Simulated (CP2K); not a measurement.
**GaH3Cl− ([GaClH3]-), run twice**

Wanted: energy and forces of GaH3Cl− ([GaClH3]-), GFN1-xTB.

Program for the calculation: CP2K 2026.2.

3 further runs of the same task are left out: 2 that didn't finish, 1 set aside as unsound or not needed.

## 1. The structure to begin with

GaH3Cl− has 5 atoms, charge -1, and is taken as a singlet. SMILES: `[H][Ga-]([H])([H])[Cl]`. Geometry: a GFN2-xTB relaxation, a rough one for these elements and not checked as a minimum.

Bond lengths: Ga1–Cl2 2.091 Å, Ga1–H3 1.572 Å, Ga1–H4 1.573 Å, Ga1–H5 1.572 Å. Angles: Cl2–Ga1–H3 109.8°, Cl2–Ga1–H4 109.1°, Cl2–Ga1–H5 109.3°, H3–Ga1–H4 109.5°, H3–Ga1–H5 109.7°, H4–Ga1–H5 109.4°.

## 2. First attempt

Contents of molecule.xyz:

```xyz
5

Ga     0.002750    -0.000930    -0.104610
Cl     0.007540    -0.017830     1.986020
H      1.480820     0.011930    -0.640690
H     -0.748550     1.287050    -0.607140
H     -0.742550    -1.280220    -0.633580
```

Contents of calc.inp:

```
&GLOBAL
  PROJECT_NAME calc
  RUN_TYPE ENERGY_FORCE
  PRINT_LEVEL MEDIUM
&END GLOBAL

&FORCE_EVAL
  METHOD QUICKSTEP
  &DFT
    &QS
      METHOD XTB
      EPS_DEFAULT 1.0E-10
      &XTB
        GFN_TYPE TBLITE
        &TBLITE
          METHOD GFN1
        &END TBLITE
        CHECK_ATOMIC_CHARGES F
      &END XTB
    &END QS
    # cluster boundary conditions
    &POISSON
      PERIODIC NONE
      POISSON_SOLVER ANALYTIC
    &END POISSON
    &SCF
      SCF_GUESS ATOMIC
      EPS_SCF 1.0E-06
      MAX_SCF 150
      ADDED_MOS 4
      &DIAGONALIZATION
        ALGORITHM STANDARD
      &END DIAGONALIZATION
      &MIXING
        METHOD DIRECT_P_MIXING
        ALPHA 0.4
      &END MIXING
      &SMEAR ON
        METHOD FERMI_DIRAC
        ELECTRONIC_TEMPERATURE [K] 300
      &END SMEAR
    &END SCF
    &PRINT
      &MOMENTS
        PERIODIC F
        REFERENCE COM
        MAX_MOMENT 1
      &END MOMENTS
      &MO ON
        ENERGIES T
        OCCUPATION_NUMBERS T
        NDIGITS 6
        &EACH
          QS_SCF 0
        &END EACH
        ADD_LAST NUMERIC
      &END MO
      &HIRSHFELD OFF
      &END HIRSHFELD
    &END PRINT
  &END DFT
  # atoms, cell and kinds
  &SUBSYS
    # vacuum box
    &CELL
      ABC 12.2 12.6 12.6
      PERIODIC NONE
    &END CELL
    &TOPOLOGY
      COORD_FILE_NAME molecule.xyz
      COORD_FILE_FORMAT XYZ
      &CENTER_COORDINATES
      &END CENTER_COORDINATES
    &END TOPOLOGY
  &END SUBSYS
  &PRINT
    &FORCES ON
    &END FORCES
  &END PRINT
&END FORCE_EVAL
```

The run is started by

```console
$ OMP_NUM_THREADS=1 cp2k.psmp calc.inp > calc.out
```

The program printed:

```text
CP2K| version string:                                       CP2K version 2026.2
[...]
 GLOBAL| Method name                                                        CP2K
[...]
 GLOBAL| Run type                                                   ENERGY_FORCE
[...]
                             - Atoms:                                          5
[...]
                             - Spherical basis functions:                     24
[...]
 Number of electrons:                                                         13
[...]
  *** SCF run converged in    16 steps ***
[...]
  Fermi energy:                                                -0.44808317630153
[...]
 TB_DIPOLE| Moment [Debye]         -0.01155931       0.01299730      -0.65069227
 TB_DIPOLE| Derivative [a.u.]       0.00000000       0.00000000       0.00000000
[...]
 ENERGY| Total FORCE_EVAL ( QS ) energy [hartree]             -7.175593405801808
 FORCES| Atomic forces [hartree/bohr]
 FORCES|   Atom     x               y               z               |f|
 FORCES|      1 -7.40245074E-05  2.93500500E-04 -2.45550206E-02   2.45568861E-02
 FORCES|      2  1.95976261E-04 -2.49823298E-04  2.66097235E-02   2.66116178E-02
 FORCES|      3 -4.64195319E-04  3.14943504E-05 -5.30867549E-04   7.05896269E-04
 FORCES|      4  2.14569195E-04 -3.94529689E-04 -7.80103200E-04   9.00141443E-04
 FORCES|      5  1.27674370E-04  3.19358137E-04 -7.43732193E-04   8.19407065E-04
 FORCES| Sum    -1.01643954E-17  6.45100293E-18 -8.25077853E-17
 FORCES| Total atomic force                                       8.33814428E-17
[...]
```

Wall time 0.99 s (1 thread of Intel Xeon Platinum 8488C (Sapphire Rapids), shared host); peak memory 0.19 GiB.

## 3. What went wrong

The program ended normally, but the settings are unsound, so its numbers aren't properties of the molecule.

The fault: the electron count doesn't fit the spin or reference typed: an even count needs an odd multiplicity, an odd count an even one. To mend it: charge -1 in place of 0. That is the species meant; for the charge typed, the multiplicity would have to change.

## 4. Second attempt

molecule.xyz is that of step 2.

Contents of gas.inp:

```
&FORCE_EVAL
    METHOD Quickstep
    &DFT
        CHARGE -1
        # Quickstep
        &QS
            METHOD XTB
            EPS_DEFAULT 1.0E-10
            &XTB
                GFN_TYPE TBLITE
                &TBLITE
                    METHOD GFN1
                &END TBLITE
                CHECK_ATOMIC_CHARGES F
            &END XTB
        &END QS
        &POISSON
            PERIODIC NONE
            POISSON_SOLVER ANALYTIC
        &END POISSON
        # self-consistent field
        &SCF
            SCF_GUESS ATOMIC
            EPS_SCF 1.0E-06
            MAX_SCF 150
            ADDED_MOS 4
            &DIAGONALIZATION
                ALGORITHM STANDARD
            &END DIAGONALIZATION
            &MIXING
                METHOD DIRECT_P_MIXING
                ALPHA 0.4
            &END MIXING
            &SMEAR ON
                METHOD FERMI_DIRAC
                ELECTRONIC_TEMPERATURE [K] 300
            &END SMEAR
        &END SCF
        # extra output
        &PRINT
            &MOMENTS
                PERIODIC F
                REFERENCE COM
                MAX_MOMENT 1
            &END MOMENTS
            &MO ON
                ENERGIES T
                OCCUPATION_NUMBERS T
                NDIGITS 6
                &EACH
                    QS_SCF 0
                &END EACH
                ADD_LAST NUMERIC
            &END MO
            &HIRSHFELD OFF
            &END HIRSHFELD
        &END PRINT
    &END DFT
    # atoms, cell and kinds
    &SUBSYS
        # box in angstrom
        &CELL
            ABC 12.2 12.6 12.6
            PERIODIC NONE
        &END CELL
        &TOPOLOGY
            COORD_FILE_NAME molecule.xyz
            COORD_FILE_FORMAT XYZ
            &CENTER_COORDINATES
            &END CENTER_COORDINATES
        &END TOPOLOGY
    &END SUBSYS
    &PRINT
        &FORCES ON
        &END FORCES
    &END PRINT
&END FORCE_EVAL

&GLOBAL
    PROJECT_NAME gas
    RUN_TYPE ENERGY_FORCE
    PRINT_LEVEL MEDIUM
&END GLOBAL
```

The run is started by

```console
$ OMP_NUM_THREADS=1 cp2k.psmp -i gas.inp > gas.out 2>&1
```

The program printed:

```text
CP2K| version string:                                       CP2K version 2026.2
[...]
 GLOBAL| Method name                                                        CP2K
[...]
 GLOBAL| Run type                                                   ENERGY_FORCE
[...]
                             - Atoms:                                          5
[...]
                             - Spherical basis functions:                     24
[...]
 Number of electrons:                                                         14
[...]
  *** SCF run converged in    10 steps ***
[...]
  Fermi energy:                                                 0.05517221754890
[...]
 TB_DIPOLE| Moment [Debye]          0.02068951      -0.02056643       1.07494147
 TB_DIPOLE| Derivative [a.u.]       0.00000000       0.00000000       0.00000000
[...]
 ENERGY| Total FORCE_EVAL ( QS ) energy [hartree]             -7.520124535081599
 FORCES| Atomic forces [hartree/bohr]
 FORCES|   Atom     x               y               z               |f|
 FORCES|      1 -7.08463529E-04  8.60199997E-04 -5.05005710E-02   5.05128651E-02
 FORCES|      2  4.18348414E-04 -4.99924811E-04  4.83082578E-02   4.83126558E-02
 FORCES|      3  2.20955114E-03 -1.30176450E-04  9.38152289E-04   2.40399498E-03
 FORCES|      4 -9.78105745E-04  1.81492193E-03  6.24441326E-04   2.15419577E-03
 FORCES|      5 -9.41330276E-04 -2.04502066E-03  6.29719590E-04   2.33768239E-03
 FORCES| Sum    -1.11672824E-17 -2.68882139E-17 -1.22514845E-17
 FORCES| Total atomic force                                       3.15877051E-17
[...]
```

It took 0.99 s on 1 thread of Intel Xeon Platinum 8488C (Sapphire Rapids), shared host; peak memory 0.19 GiB.

## 5. Outcome

At GFN1-xTB:

```
                quantity        value
            total energy  -7.52012 Eh
             HOMO energy     -6.71 eV
             LUMO energy      2.43 eV
           HOMO–LUMO gap      9.14 eV
largest force on an atom   2.597 eV/Å
```

What this shows: The largest force is 2.60 eV/Å: the shape isn't a stationary point for this species at this level.
